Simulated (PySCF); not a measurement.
# C₂H₃F₂Ga: core binding energies at several levels of theory, part 2 of 3

PySCF 2.14.0. Atoms count from 0. Earlier steps stand in the parts before.

## (6) X-ray photoelectron lines: PBE, X2C

Job settings and geometry (Å):

```
{"job": {"kind": "xps", "xc": "PBE"}, "charge": 0, "multiplicity": 1}
F      1.199303     1.633071    -0.413083
C      1.407879     0.344136    -0.153945
C      0.414834    -0.512850     0.077375
Ga    -1.452382    -0.008763     0.066032
F     -2.504428    -1.356812     0.487757
H      2.478909     0.108767    -0.158950
H      0.708681    -1.546417     0.282507
H     -2.197569     1.319703    -0.240124
```

Method: delta-SCF UKS PBE, pcX-2 on the ionised atom, pcseg-1 elsewhere, spin-free X2C.

The program printed:

```text
ground state, core basis on atom 0 (F), 129 functions
  cycle   1  E = -2216.99913855  |g| = 8.07e-01
  cycle   2  E = -2216.00061542  |g| = 2.40e+00
  cycle   3  E = -2217.08583243  |g| = 4.29e-01
  cycle   4  E = -2217.12321148  |g| = 1.27e-01
  cycle   5  E = -2217.12497209  |g| = 6.07e-02
  cycle   6  E = -2217.12593958  |g| = 2.48e-02
  cycle   7  E = -2217.12606124  |g| = 8.31e-03
  cycle   8  E = -2217.12607513  |g| = 2.81e-03
  cycle   9  E = -2217.12607587  |g| = 4.11e-04
  E(ground) = -2217.13041139 Eh
hole in F 1s of atom 0
  cycle   1  E = -2190.76902875  |g| = 2.62e+00
  cycle   2  E = -2187.80467467  |g| = 3.13e+00
  cycle   3  E = -2190.08735537  |g| = 1.70e+00
  cycle   4  E = -2191.64131795  |g| = 3.35e-01
  cycle   5  E = -2191.66430774  |g| = 1.89e-01
  cycle   6  E = -2191.66790862  |g| = 1.64e-01
  cycle   7  E = -2191.68054958  |g| = 1.88e-02
  cycle   8  E = -2191.68072993  |g| = 7.03e-03
  cycle   9  E = -2191.68075143  |g| = 2.36e-03
  cycle  10  E = -2191.68075146  |g| = 3.33e-04
  E(ion) = -2191.68477024 Eh   <S^2> = 0.7544   hole on atom = 1.000   binding energy = 692.411 eV
ground state, core basis on atom 1 (C), 129 functions
  cycle   1  E = -2217.07954126  |g| = 1.04e-01
  cycle   2  E = -2217.07647544  |g| = 1.54e-01
  cycle   3  E = -2217.08031324  |g| = 3.16e-02
  cycle   4  E = -2217.08043070  |g| = 1.51e-02
  cycle   5  E = -2217.08048892  |g| = 1.46e-03
  cycle   6  E = -2217.08049038  |g| = 4.25e-04
  E(ground) = -2217.08465605 Eh
hole in C 1s of atom 1
  cycle   1  E = -2205.76746915  |g| = 1.52e+00
  cycle   2  E = -2196.63689902  |g| = 3.73e+00
  cycle   3  E = -2205.40639544  |g| = 1.53e+00
  cycle   4  E = -2206.26400962  |g| = 3.88e-01
  cycle   5  E = -2206.25924901  |g| = 4.55e-01
  cycle   6  E = -2206.32093577  |g| = 1.35e-01
  cycle   7  E = -2206.32793713  |g| = 5.98e-02
  cycle   8  E = -2206.32966647  |g| = 2.11e-02
  cycle   9  E = -2206.32985005  |g| = 4.60e-03
  cycle  10  E = -2206.32986706  |g| = 1.09e-03
  cycle  11  E = -2206.32986885  |g| = 4.69e-04
  E(ion) = -2206.33393235 Eh   <S^2> = 0.7758   hole on atom = 1.000   binding energy = 292.542 eV
ground state, core basis on atom 2 (C), 129 functions
  cycle   1  E = -2217.07801220  |g| = 7.52e-02
  cycle   2  E = -2217.07711571  |g| = 6.26e-02
  cycle   3  E = -2217.07683503  |g| = 6.96e-02
  cycle   4  E = -2217.07814523  |g| = 1.14e-02
  cycle   5  E = -2217.07816861  |g| = 8.96e-04
  cycle   6  E = -2217.07816852  |g| = 3.53e-04
  E(ground) = -2217.08235726 Eh
hole in C 1s of atom 2
  cycle   1  E = -2205.85457137  |g| = 1.53e+00
  cycle   2  E = -2204.44073213  |g| = 2.28e+00
  cycle   3  E = -2206.25174520  |g| = 6.77e-01
  cycle   4  E = -2206.34605436  |g| = 4.93e-01
  cycle   5  E = -2206.42192185  |g| = 1.43e-01
  cycle   6  E = -2206.42917205  |g| = 6.26e-02
  cycle   7  E = -2206.43070038  |g| = 1.74e-02
  cycle   8  E = -2206.43080490  |g| = 6.76e-03
  cycle   9  E = -2206.43082783  |g| = 1.11e-03
  cycle  10  E = -2206.43082566  |g| = 4.45e-04
  E(ion) = -2206.43504519 Eh   <S^2> = 0.7688   hole on atom = 1.000   binding energy = 289.728 eV
ground state, core basis on atom 4 (F), 129 functions
  cycle   1  E = -2217.12410048  |g| = 1.41e-01
  cycle   2  E = -2217.12228515  |g| = 1.14e-01
  cycle   3  E = -2217.12212262  |g| = 1.19e-01
  cycle   4  E = -2217.12446421  |g| = 1.26e-02
  cycle   5  E = -2217.12450384  |g| = 4.18e-03
  cycle   6  E = -2217.12450945  |g| = 1.27e-03
  cycle   7  E = -2217.12450863  |g| = 2.35e-04
  E(ground) = -2217.12889905 Eh
hole in F 1s of atom 4
  cycle   1  E = -2190.86012517  |g| = 2.62e+00
  cycle   2  E = -2190.59786518  |g| = 2.36e+00
  cycle   3  E = -2191.70204451  |g| = 4.20e-01
  cycle   4  E = -2191.63502634  |g| = 4.72e-01
  cycle   5  E = -2191.78598286  |g| = 4.04e-02
  cycle   6  E = -2191.78714402  |g| = 1.46e-02
  cycle   7  E = -2191.78728845  |g| = 5.19e-03
  cycle   8  E = -2191.78729786  |g| = 1.80e-03
  cycle   9  E = -2191.78729756  |g| = 3.80e-04
  E(ion) = -2191.79174456 Eh   <S^2> = 0.7542   hole on atom = 1.000   binding energy = 689.459 eV
```

Run time: 11 s. Hardware: 1 thread of Arm Neoverse V1, shared host; peak memory 0.49 GiB.

Binding energies by hole, beside the orbital energy of the ground state; the difference holds orbital relaxation and, for a density functional, its self-interaction error:

| hole | stands for | environment | ΔSCF (eV) | −ε (eV) | ⟨S²⟩ |
| --- | --- | --- | --- | --- | --- |
| F1s on F0 | F0 | vinylic fluorine | 692.41 | 661.6 | 0.754 |
| C1s on C1 | C1 | alkene CH bonded to F | 292.54 | 272.0 | 0.776 |
| C1s on C2 | C2 | alkene CH | 289.73 | 269.5 | 0.769 |
| F1s on F4 | F4 | fluorine bonded to Ga | 689.46 | 659.0 | 0.754 |

## (7) X-ray photoelectron lines: HF, X2C

The job, as its differences from that of step 6:

```diff
@@ -1,2 +1,2 @@
-{"job": {"kind": "xps", "xc": "PBE"}, "charge": 0, "multiplicity": 1}
+{"job": {"kind": "xps", "xc": "HF"}, "charge": 0, "multiplicity": 1}
 F      1.199303     1.633071    -0.413083
```

With the program's defaults for keys left out, this is: delta-SCF UKS HF, pcX-2 on the ionised atom, pcseg-1 elsewhere, spin-free X2C.

The program printed:

```text
ground state, core basis on atom 0 (F), 129 functions
  cycle   1  E = -2214.57231062  |g| = 7.24e-01
  cycle   2  E = -2214.65742481  |g| = 4.79e-01
  cycle   3  E = -2214.69472845  |g| = 5.80e-02
  cycle   4  E = -2214.69613347  |g| = 1.71e-02
  cycle   5  E = -2214.69623894  |g| = 5.67e-03
  cycle   6  E = -2214.69625076  |g| = 1.72e-03
  cycle   7  E = -2214.69625272  |g| = 6.99e-04
  cycle   8  E = -2214.69625297  |g| = 1.99e-04
  E(ground) = -2214.69625297 Eh
hole in F 1s of atom 0
  cycle   1  E = -2188.34030926  |g| = 2.56e+00
  cycle   2  E = -2189.00296830  |g| = 1.18e+00
  cycle   3  E = -2189.23496148  |g| = 9.18e-02
  cycle   4  E = -2189.23789228  |g| = 3.05e-02
  cycle   5  E = -2189.23839669  |g| = 1.23e-02
  cycle   6  E = -2189.23858951  |g| = 4.69e-03
  cycle   7  E = -2189.23861324  |g| = 1.60e-03
  cycle   8  E = -2189.23861859  |g| = 1.19e-03
  cycle   9  E = -2189.23862323  |g| = 1.13e-03
  cycle  10  E = -2189.23862706  |g| = 1.11e-03
  cycle  11  E = -2189.23863478  |g| = 1.10e-03
  cycle  12  E = -2189.23867406  |g| = 1.04e-03
  cycle  13  E = -2189.23879354  |g| = 1.08e-03
  cycle  14  E = -2189.23877574  |g| = 6.18e-04
  cycle  15  E = -2189.23879578  |g| = 6.88e-04
  cycle  16  E = -2189.23879596  |g| = 3.93e-04
  E(ion) = -2189.23879596 Eh   <S^2> = 0.7946   hole on atom = 1.000   binding energy = 692.733 eV
ground state, core basis on atom 1 (C), 129 functions
  cycle   1  E = -2214.64681844  |g| = 5.96e-02
  cycle   2  E = -2214.64717342  |g| = 3.58e-02
  cycle   3  E = -2214.64736824  |g| = 3.11e-03
  cycle   4  E = -2214.64737177  |g| = 7.29e-04
  cycle   5  E = -2214.64737209  |g| = 3.07e-04
  E(ground) = -2214.64737209 Eh
hole in C 1s of atom 1
  cycle   1  E = -2203.28589543  |g| = 1.48e+00
  cycle   2  E = -2203.57133852  |g| = 9.31e-01
  cycle   3  E = -2203.84578938  |g| = 1.49e-01
  cycle   4  E = -2203.85712997  |g| = 4.63e-02
  cycle   5  E = -2203.85912329  |g| = 2.72e-02
  cycle   6  E = -2203.86106345  |g| = 1.98e-02
  cycle   7  E = -2203.86237295  |g| = 1.66e-02
  cycle   8  E = -2203.86401577  |g| = 1.37e-02
  cycle   9  E = -2203.86579723  |g| = 5.95e-03
  cycle  10  E = -2203.86602294  |g| = 2.38e-03
  cycle  11  E = -2203.86603602  |g| = 1.15e-03
  cycle  12  E = -2203.86603896  |g| = 4.87e-04
  E(ion) = -2203.86603896 Eh   <S^2> = 1.0485   hole on atom = 1.000   binding energy = 293.375 eV
ground state, core basis on atom 2 (C), 129 functions
  cycle   1  E = -2214.64528738  |g| = 2.94e-02
  cycle   2  E = -2214.64539944  |g| = 6.95e-03
  cycle   3  E = -2214.64540935  |g| = 3.65e-03
  cycle   4  E = -2214.64541248  |g| = 4.94e-04
  E(ground) = -2214.64541248 Eh
hole in C 1s of atom 2
  cycle   1  E = -2203.39841702  |g| = 1.50e+00
  cycle   2  E = -2203.70691292  |g| = 8.85e-01
  cycle   3  E = -2203.96598181  |g| = 1.30e-01
  cycle   4  E = -2203.97355349  |g| = 3.65e-02
  cycle   5  E = -2203.97456996  |g| = 2.02e-02
  cycle   6  E = -2203.97551487  |g| = 1.42e-02
  cycle   7  E = -2203.97615015  |g| = 1.01e-02
  cycle   8  E = -2203.97672932  |g| = 6.91e-03
  cycle   9  E = -2203.97706958  |g| = 3.13e-03
  cycle  10  E = -2203.97712958  |g| = 1.49e-03
  cycle  11  E = -2203.97713648  |g| = 4.80e-04
  E(ion) = -2203.97713648 Eh   <S^2> = 0.8762   hole on atom = 1.000   binding energy = 290.299 eV
ground state, core basis on atom 4 (F), 129 functions
  cycle   1  E = -2214.69224584  |g| = 4.16e-02
  cycle   2  E = -2214.69238036  |g| = 1.15e-02
  cycle   3  E = -2214.69240094  |g| = 5.46e-03
  cycle   4  E = -2214.69240589  |g| = 7.09e-04
  cycle   5  E = -2214.69240606  |g| = 2.40e-04
  E(ground) = -2214.69240606 Eh
hole in F 1s of atom 4
  cycle   1  E = -2188.44500261  |g| = 2.56e+00
  cycle   2  E = -2189.12249895  |g| = 1.18e+00
  cycle   3  E = -2189.34601625  |g| = 7.39e-02
  cycle   4  E = -2189.34749221  |g| = 1.72e-02
  cycle   5  E = -2189.34770701  |g| = 6.62e-03
  cycle   6  E = -2189.34774135  |g| = 2.23e-03
  cycle   7  E = -2189.34774434  |g| = 6.20e-04
  cycle   8  E = -2189.34774467  |g| = 2.30e-04
  E(ion) = -2189.34774467 Eh   <S^2> = 0.7611   hole on atom = 1.000   binding energy = 689.663 eV
```

Run time: 17 s. Hardware: 1 thread of Arm Neoverse V1, shared host; peak memory 0.49 GiB.

The holes in one table. −ε is the ground-state orbital energy:

| hole | stands for | environment | ΔSCF (eV) | −ε (eV) | ⟨S²⟩ |
| --- | --- | --- | --- | --- | --- |
| F1s on F0 | F0 | vinylic fluorine | 692.73 | 717.2 | 0.795 |
| C1s on C1 | C1 | alkene CH bonded to F | 293.38 (doubtful) | 309.2 | 1.049 |
| C1s on C2 | C2 | alkene CH | 290.30 (doubtful) | 306.0 | 0.876 |
| F1s on F4 | F4 | fluorine bonded to Ga | 689.66 | 714.2 | 0.761 |

Doubtful: the ion did not converge, its hole moved, or its ⟨S²⟩ is well above 0.75.

## (8) X-ray photoelectron lines: SCAN, X2C

The job, as its differences from that of step 7:

```diff
@@ -1,2 +1,2 @@
-{"job": {"kind": "xps", "xc": "HF"}, "charge": 0, "multiplicity": 1}
+{"job": {"kind": "xps", "basis": "pcX-1"}, "charge": 0, "multiplicity": 1}
 F      1.199303     1.633071    -0.413083
```

Method: delta-SCF UKS SCAN, pcX-1 on the ionised atom, pcseg-1 elsewhere, spin-free X2C.

The program printed:

```text
ground state, core basis on atom 0 (F), 108 functions
  cycle   1  E = -2217.35510964  |g| = 8.09e-01
  cycle   2  E = -2216.76844651  |g| = 1.95e+00
  cycle   3  E = -2217.44939962  |g| = 3.40e-01
  cycle   4  E = -2217.47195932  |g| = 8.23e-02
  cycle   5  E = -2217.47268701  |g| = 3.77e-02
  cycle   6  E = -2217.47306677  |g| = 1.44e-02
  cycle   7  E = -2217.47311182  |g| = 5.46e-03
  cycle   8  E = -2217.47311434  |g| = 1.49e-03
  cycle   9  E = -2217.47311610  |g| = 2.53e-04
  E(ground) = -2217.72581550 Eh
hole in F 1s of atom 0
  cycle   1  E = -2191.09108619  |g| = 2.57e+00
  cycle   2  E = -2189.27009369  |g| = 2.77e+00
  cycle   3  E = -2191.00893005  |g| = 1.32e+00
  cycle   4  E = -2191.90075447  |g| = 4.26e-01
  cycle   5  E = -2191.96632007  |g| = 1.15e-01
  cycle   6  E = -2191.96956400  |g| = 8.43e-02
  cycle   7  E = -2191.97312279  |g| = 2.81e-02
  cycle   8  E = -2191.97341990  |g| = 6.49e-03
  cycle   9  E = -2191.97344470  |g| = 1.57e-03
  cycle  10  E = -2191.97344707  |g| = 7.54e-04
  cycle  11  E = -2191.97344897  |g| = 5.99e-04
  cycle  12  E = -2191.97345417  |g| = 3.39e-04
  E(ion) = -2192.23212331 Eh   <S^2> = 0.7576   hole on atom = 1.000   binding energy = 693.719 eV
ground state, core basis on atom 1 (C), 108 functions
  cycle   1  E = -2217.47635349  |g| = 3.50e-02
  cycle   2  E = -2217.47583647  |g| = 5.49e-02
  cycle   3  E = -2217.47651231  |g| = 1.37e-02
  cycle   4  E = -2217.47656444  |g| = 4.82e-03
  cycle   5  E = -2217.47657067  |g| = 8.79e-04
  cycle   6  E = -2217.47657304  |g| = 4.15e-04
  E(ground) = -2217.72660249 Eh
hole in C 1s of atom 1
  cycle   1  E = -2206.11994421  |g| = 1.50e+00
  cycle   2  E = -2197.75821144  |g| = 3.57e+00
  cycle   3  E = -2205.93481481  |g| = 1.39e+00
  cycle   4  E = -2206.63143602  |g| = 3.53e-01
  cycle   5  E = -2206.65140204  |g| = 3.27e-01
  cycle   6  E = -2206.68297677  |g| = 9.85e-02
  cycle   7  E = -2206.68658986  |g| = 4.41e-02
  cycle   8  E = -2206.68754662  |g| = 1.56e-02
  cycle   9  E = -2206.68772929  |g| = 7.30e-03
  cycle  10  E = -2206.68779591  |g| = 3.90e-03
  cycle  11  E = -2206.68784543  |g| = 2.30e-03
  cycle  12  E = -2206.68786766  |g| = 1.16e-03
  cycle  13  E = -2206.68786986  |g| = 5.25e-04
  cycle  14  E = -2206.68787170  |g| = 1.05e-04
  E(ion) = -2206.93823282 Eh   <S^2> = 0.8266   hole on atom = 1.000   binding energy = 293.566 eV
ground state, core basis on atom 2 (C), 108 functions
  cycle   1  E = -2217.47619002  |g| = 5.31e-02
  cycle   2  E = -2217.47369857  |g| = 1.08e-01
  cycle   3  E = -2217.47680738  |g| = 1.13e-02
  cycle   4  E = -2217.47683232  |g| = 7.07e-03
  cycle   5  E = -2217.47684084  |g| = 1.09e-03
  cycle   6  E = -2217.47683890  |g| = 3.41e-04
  E(ground) = -2217.72745720 Eh
hole in C 1s of atom 2
  cycle   1  E = -2206.21865121  |g| = 1.51e+00
  cycle   2  E = -2205.23926983  |g| = 1.99e+00
  cycle   3  E = -2206.63603941  |g| = 6.35e-01
  cycle   4  E = -2206.75042928  |g| = 3.66e-01
  cycle   5  E = -2206.79175174  |g| = 1.13e-01
  cycle   6  E = -2206.79601663  |g| = 4.87e-02
  cycle   7  E = -2206.79699938  |g| = 1.30e-02
  cycle   8  E = -2206.79706751  |g| = 6.46e-03
  cycle   9  E = -2206.79710439  |g| = 2.18e-03
  cycle  10  E = -2206.79711398  |g| = 1.14e-03
  cycle  11  E = -2206.79711544  |g| = 3.76e-04
  E(ion) = -2207.04790725 Eh   <S^2> = 0.7877   hole on atom = 1.000   binding energy = 290.605 eV
ground state, core basis on atom 4 (F), 108 functions
  cycle   1  E = -2217.47277730  |g| = 5.60e-02
  cycle   2  E = -2217.47153179  |g| = 8.50e-02
  cycle   3  E = -2217.47301360  |g| = 2.22e-02
  cycle   4  E = -2217.47312478  |g| = 8.16e-03
  cycle   5  E = -2217.47313828  |g| = 1.89e-03
  cycle   6  E = -2217.47313851  |g| = 4.13e-04
  E(ground) = -2217.72681440 Eh
hole in F 1s of atom 4
  cycle   1  E = -2191.18835219  |g| = 2.58e+00
  cycle   2  E = -2191.16122048  |g| = 2.08e+00
  cycle   3  E = -2192.03109712  |g| = 3.27e-01
  cycle   4  E = -2192.01422158  |g| = 3.15e-01
  cycle   5  E = -2192.07963979  |g| = 3.63e-02
  cycle   6  E = -2192.08019023  |g| = 2.32e-02
  cycle   7  E = -2192.08045350  |g| = 5.97e-03
  cycle   8  E = -2192.08047255  |g| = 2.39e-03
  cycle   9  E = -2192.08047394  |g| = 1.10e-03
  cycle  10  E = -2192.08047423  |g| = 1.57e-04
  E(ion) = -2192.34159082 Eh   <S^2> = 0.7563   hole on atom = 1.000   binding energy = 690.767 eV
```

Wall time 14 s (1 thread of Arm Neoverse V1, shared host); peak memory 0.49 GiB.

The holes in one table. −ε is the ground-state orbital energy:

| hole | stands for | environment | ΔSCF (eV) | −ε (eV) | ⟨S²⟩ |
| --- | --- | --- | --- | --- | --- |
| F1s on F0 | F0 | vinylic fluorine | 693.72 | 667.4 | 0.758 |
| C1s on C1 | C1 | alkene CH bonded to F | 293.57 | 276.7 | 0.827 |
| C1s on C2 | C2 | alkene CH | 290.61 | 274.0 | 0.788 |
| F1s on F4 | F4 | fluorine bonded to Ga | 690.77 | 664.7 | 0.756 |

## (9) Core holes by ΔSCF: SCAN, X2C

The job, as its differences from that of step 8:

```diff
@@ -1,2 +1,2 @@
-{"job": {"kind": "xps", "basis": "pcX-1"}, "charge": 0, "multiplicity": 1}
+{"job": {"kind": "xps", "basis": "def2-TZVP"}, "charge": 0, "multiplicity": 1}
 F      1.199303     1.633071    -0.413083
```

Method: delta-SCF UKS SCAN, def2-TZVP on the ionised atom, pcseg-1 elsewhere, spin-free X2C.

The program printed:

```text
ground state, core basis on atom 0 (F), 115 functions
  cycle   1  E = -2217.41541370  |g| = 8.06e-01
  cycle   2  E = -2216.81871337  |g| = 1.97e+00
  cycle   3  E = -2217.51112896  |g| = 3.32e-01
  cycle   4  E = -2217.53311454  |g| = 8.70e-02
  cycle   5  E = -2217.53399643  |g| = 3.76e-02
  cycle   6  E = -2217.53436656  |g| = 1.39e-02
  cycle   7  E = -2217.53440777  |g| = 5.55e-03
  cycle   8  E = -2217.53441330  |g| = 1.65e-03
  cycle   9  E = -2217.53441609  |g| = 2.61e-04
  E(ground) = -2217.78667356 Eh
hole in F 1s of atom 0
  cycle   1  E = -2191.14320582  |g| = 2.46e+00
  cycle   2  E = -2189.34656264  |g| = 2.57e+00
  cycle   3  E = -2191.00582484  |g| = 1.35e+00
  cycle   4  E = -2191.95756210  |g| = 3.81e-01
  cycle   5  E = -2192.00717666  |g| = 1.15e-01
  cycle   6  E = -2192.00991688  |g| = 8.73e-02
  cycle   7  E = -2192.01379078  |g| = 2.51e-02
  cycle   8  E = -2192.01401792  |g| = 6.33e-03
  cycle   9  E = -2192.01403936  |g| = 1.64e-03
  cycle  10  E = -2192.01404265  |g| = 6.67e-04
  cycle  11  E = -2192.01404382  |g| = 5.22e-04
  cycle  12  E = -2192.01404855  |g| = 2.71e-04
  E(ion) = -2192.27255830 Eh   <S^2> = 0.7571   hole on atom = 1.000   binding energy = 694.274 eV
ground state, core basis on atom 1 (C), 115 functions
  cycle   1  E = -2217.49816190  |g| = 8.87e-02
  cycle   2  E = -2217.49478594  |g| = 1.64e-01
  cycle   3  E = -2217.49927968  |g| = 1.51e-02
  cycle   4  E = -2217.49933931  |g| = 5.01e-03
  cycle   5  E = -2217.49934656  |g| = 1.04e-03
  cycle   6  E = -2217.49934749  |g| = 3.79e-04
  E(ground) = -2217.74996841 Eh
hole in C 1s of atom 1
  cycle   1  E = -2206.14445440  |g| = 1.46e+00
  cycle   2  E = -2197.79414351  |g| = 3.44e+00
  cycle   3  E = -2205.93891754  |g| = 1.39e+00
  cycle   4  E = -2206.62920076  |g| = 3.78e-01
  cycle   5  E = -2206.65867370  |g| = 3.44e-01
  cycle   6  E = -2206.69321201  |g| = 1.05e-01
  cycle   7  E = -2206.69729251  |g| = 4.80e-02
  cycle   8  E = -2206.69844445  |g| = 1.69e-02
  cycle   9  E = -2206.69866754  |g| = 7.10e-03
  cycle  10  E = -2206.69876022  |g| = 4.80e-03
  cycle  11  E = -2206.69882220  |g| = 2.94e-03
  cycle  12  E = -2206.69884832  |g| = 1.16e-03
  cycle  13  E = -2206.69885186  |g| = 4.33e-04
  E(ion) = -2206.94922092 Eh   <S^2> = 0.8279   hole on atom = 1.000   binding energy = 293.903 eV
ground state, core basis on atom 2 (C), 115 functions
  cycle   1  E = -2217.49706572  |g| = 2.56e-02
  cycle   2  E = -2217.49655520  |g| = 5.02e-02
  cycle   3  E = -2217.49722140  |g| = 6.86e-03
  cycle   4  E = -2217.49723802  |g| = 3.25e-03
  cycle   5  E = -2217.49723918  |g| = 1.03e-03
  cycle   6  E = -2217.49724025  |g| = 2.85e-04
  E(ground) = -2217.74827622 Eh
hole in C 1s of atom 2
  cycle   1  E = -2206.23747755  |g| = 1.47e+00
  cycle   2  E = -2205.30549362  |g| = 1.84e+00
  cycle   3  E = -2206.59576260  |g| = 7.01e-01
  cycle   4  E = -2206.76647024  |g| = 3.16e-01
  cycle   5  E = -2206.79631620  |g| = 1.13e-01
  cycle   6  E = -2206.80057844  |g| = 5.23e-02
  cycle   7  E = -2206.80169294  |g| = 1.18e-02
  cycle   8  E = -2206.80175148  |g| = 6.47e-03
  cycle   9  E = -2206.80179421  |g| = 2.51e-03
  cycle  10  E = -2206.80180801  |g| = 1.40e-03
  cycle  11  E = -2206.80181205  |g| = 5.20e-04
  cycle  12  E = -2206.80181085  |g| = 1.37e-04
  E(ion) = -2207.05276424 Eh   <S^2> = 0.7872   hole on atom = 1.000   binding energy = 291.040 eV
ground state, core basis on atom 4 (F), 115 functions
  cycle   1  E = -2217.52987439  |g| = 7.76e-02
  cycle   2  E = -2217.52729040  |g| = 1.45e-01
  cycle   3  E = -2217.53050370  |g| = 1.86e-02
  cycle   4  E = -2217.53055862  |g| = 3.41e-03
  cycle   5  E = -2217.53056074  |g| = 1.52e-03
  cycle   6  E = -2217.53056173  |g| = 3.54e-04
  E(ground) = -2217.78394610 Eh
hole in F 1s of atom 4
  cycle   1  E = -2191.23408131  |g| = 2.46e+00
  cycle   2  E = -2191.23846229  |g| = 1.84e+00
  cycle   3  E = -2192.05174387  |g| = 3.69e-01
  cycle   4  E = -2192.05147978  |g| = 3.12e-01
  cycle   5  E = -2192.11449331  |g| = 4.42e-02
  cycle   6  E = -2192.11529282  |g| = 2.60e-02
  cycle   7  E = -2192.11562871  |g| = 5.82e-03
  cycle   8  E = -2192.11564743  |g| = 2.82e-03
  cycle   9  E = -2192.11564904  |g| = 1.14e-03
  cycle  10  E = -2192.11565130  |g| = 1.54e-04
  E(ion) = -2192.37712621 Eh   <S^2> = 0.7561   hole on atom = 1.000   binding energy = 691.355 eV
```

Run time: 16 s. Hardware: 1 thread of Arm Neoverse V1, shared host; peak memory 0.49 GiB.

The holes in one table. −ε is the ground-state orbital energy:

| hole | stands for | environment | ΔSCF (eV) | −ε (eV) | ⟨S²⟩ |
| --- | --- | --- | --- | --- | --- |
| F1s on F0 | F0 | vinylic fluorine | 694.27 | 667.8 | 0.757 |
| C1s on C1 | C1 | alkene CH bonded to F | 293.90 | 276.6 | 0.828 |
| C1s on C2 | C2 | alkene CH | 291.04 | 274.0 | 0.787 |
| F1s on F4 | F4 | fluorine bonded to Ga | 691.35 | 665.2 | 0.756 |

(Part 2 of 3 ends here.)
